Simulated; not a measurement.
**CH5FOSn (SMILES C[O][SnH2][F]) at B3LYP/def2-SVP (core potential)**

What is the vertical singlet–triplet gap of CH5FOSn at B3LYP/def2-SVP (core potential)? 

The results are computed with an electronic-structure code.

97 further runs of the same task are left out: 97 set aside as unsound or not needed. Runs told in other sessions of the task aren't counted.

## (1) The structure to begin with

CH5FOSn has 9 atoms, charge 0, and is taken as a singlet. As SMILES, `C[O][SnH2][F]`. The shape is that of a PBE0-D4/def2-TZVP optimisation. This is one conformer, not always the lowest.

Bond lengths: C1–O2 1.409 Å, O2–Sn3 1.945 Å, Sn3–F4 1.923 Å, C1–H5 1.093 Å, C1–H6 1.099 Å, C1–H7 1.096 Å, Sn3–H8 1.701 Å, Sn3–H9 1.692 Å. Some angles: C1–O2–Sn3 120.6°, O2–Sn3–F4 105.1°, O2–C1–H5 108.0°, O2–C1–H6 112.6°, O2–C1–H7 111.9°, O2–Sn3–H8 110.5°, O2–Sn3–H9 106.7°, F4–Sn3–H8 104.5°, F4–Sn3–H9 107.3°, H5–C1–H6 107.7°.

## (2) A single-point energy at B3LYP/def2-SVP (core potential)

File in.yaml:

```yaml
basis:
  gaussian:
    orbitals: def2-SVP
crystal:
  periodic: [false, false, false]
  atoms:
    - {symbol: C, position_ang: [0.518500, 1.372900, 0.070100]}
    - {symbol: O, position_ang: [0.868000, 0.081800, -0.373800]}
    - {symbol: Sn, position_ang: [-0.399500, -1.388400, -0.243800]}
    - {symbol: F, position_ang: [-0.697400, -1.629400, 1.640500]}
    - {symbol: H, position_ang: [1.313300, 2.060500, -0.231100]}
    - {symbol: H, position_ang: [-0.420600, 1.731700, -0.373400]}
    - {symbol: H, position_ang: [0.422100, 1.418200, 1.160900]}
    - {symbol: H, position_ang: [-1.916000, -0.924300, -0.859900]}
    - {symbol: H, position_ang: [0.399900, -2.769100, -0.806400]}
hamiltonian:
  xc: {name: B3LYP}
accuracy: high
output: {orbitals: {seedname: orbitals}}
```

Launch:

```
dft run in.yaml --threads 1 --pin off --max-ram 3480MiB --events-out events.jsonl --progress --plain --runs-dir runs
```

Output:

```text
Warning: RAYON_NUM_THREADS=1 ignored (pool sized by the plan → 1); use --threads N
Functional definition: B3LYP
  name "B3LYP"
  parameter a0 = 0.2
  parameter ax = 0.72
  parameter ac = 0.81
  exchange = (1 - a0 - ax)*slater_x + ax*b88_x + a0*exact_x
  correlation = (1 - ac)*vwn_rpa_c + ac*lyp_c
2253 factors; integrals over basis functions are off by at most 3.4e-9 eV
mean field evaluation 1: about -11703.9561 eV, gradient 6.1e1 eV
mean field evaluation 2: about -11677.2558 eV, gradient 1.3e2 eV
mean field evaluation 4: about -11711.0281 eV, gradient 1.0e1 eV
mean field evaluation 8: about -11711.3319 eV, gradient 9.5e-1 eV
mean field evaluation 16: about -11711.3342 eV, gradient 2.8e-5 eV
mean field -11711.33415003 eV, -430.3835917861 hartree, gradient 4.7e-8 eV, S^2 0.000000; 0 other end points of the search recorded, 0 dependent functions left out
reference -11711.33419411 eV, -430.3835934061 hartree; 25, 25 occupied and 68, 68 virtual orbitals, 2253 factors
Total energy: -11711.33419411 eV, -430.3835934061 hartree
```

Wall time 9 s (1 thread of Arm Neoverse V2, shared host); peak memory 0.34 GiB.

## (3) The triplet

File molecule.yaml:

```yaml
crystal:
  periodic: [false, false, false]
  atoms:
    - {symbol: C, position_ang: [0.518500, 1.372900, 0.070100]}
    - {symbol: O, position_ang: [0.868000, 0.081800, -0.373800]}
    - {symbol: Sn, position_ang: [-0.399500, -1.388400, -0.243800]}
    - {symbol: F, position_ang: [-0.697400, -1.629400, 1.640500]}
    - {symbol: H, position_ang: [1.313300, 2.060500, -0.231100]}
    - {symbol: H, position_ang: [-0.420600, 1.731700, -0.373400]}
    - {symbol: H, position_ang: [0.422100, 1.418200, 1.160900]}
    - {symbol: H, position_ang: [-1.916000, -0.924300, -0.859900]}
    - {symbol: H, position_ang: [0.399900, -2.769100, -0.806400]}
basis:
  gaussian:
    orbitals: def2-SVP
magnetization:
  spin_polarized: true
  initial_magnetization: 2
hamiltonian:
  xc: {name: B3LYP}
accuracy: high
output:
  orbitals: {seedname: orbitals}
```

Launch:

```
dft run molecule.yaml --threads 1 --pin off --max-ram 3480MiB --events-out events.jsonl --progress --plain --runs-dir runs
```

Output, shortened:

```text
Warning: RAYON_NUM_THREADS=1 ignored (pool sized by the plan → 1); use --threads N
[... 7 set-up lines as earlier in the session ...]
2253 factors; integrals over basis functions are off by at most 3.4e-9 eV
mean field evaluation 1: about -11695.2145 eV, gradient 4.7e1 eV
mean field evaluation 2: about -11607.6803 eV, gradient 1.4e2 eV
mean field evaluation 4: about -11699.2711 eV, gradient 3.7e1 eV
mean field evaluation 8: about -11705.3339 eV, gradient 1.6e0 eV
mean field evaluation 16: about -11705.5289 eV, gradient 5.9e-2 eV
mean field evaluation 32: about -11705.5294 eV, gradient 2.2e-4 eV
mean field evaluation 64: about -11705.4944 eV, gradient 2.3e0 eV
mean field -11705.52943865 eV, -430.1702725775 hartree, gradient 7.2e-8 eV, S^2 2.007833; 7 other end points of the search recorded, 0 dependent functions left out
reference -11705.52948133 eV, -430.1702741462 hartree; 26, 24 occupied and 67, 69 virtual orbitals, 2253 factors
Total energy: -11705.52948133 eV, -430.1702741462 hartree
```

Run time: 38 s. Hardware: 1 thread of Arm Neoverse V2, shared host; peak memory 0.51 GiB.

## (4) Summary of results

At B3LYP/def2-SVP (core potential):

| quantity | value |
| --- | --- |
| singlet: total energy | -430.38359 Eh |
| singlet: HOMO energy | -7.58 eV |
| singlet: LUMO energy | -0.51 eV |
| singlet: HOMO–LUMO gap | 7.07 eV |
| triplet: total energy | -430.17027 Eh |
| triplet: HOMO energy (highest over α and β) | -2.14 eV |
| triplet: ⟨S²⟩ | 2.008 |
| vertical energy of the triplet above the singlet | 5.805 eV |

At this shape the triplet lies 5.80 eV (134 kcal/mol) above the singlet.
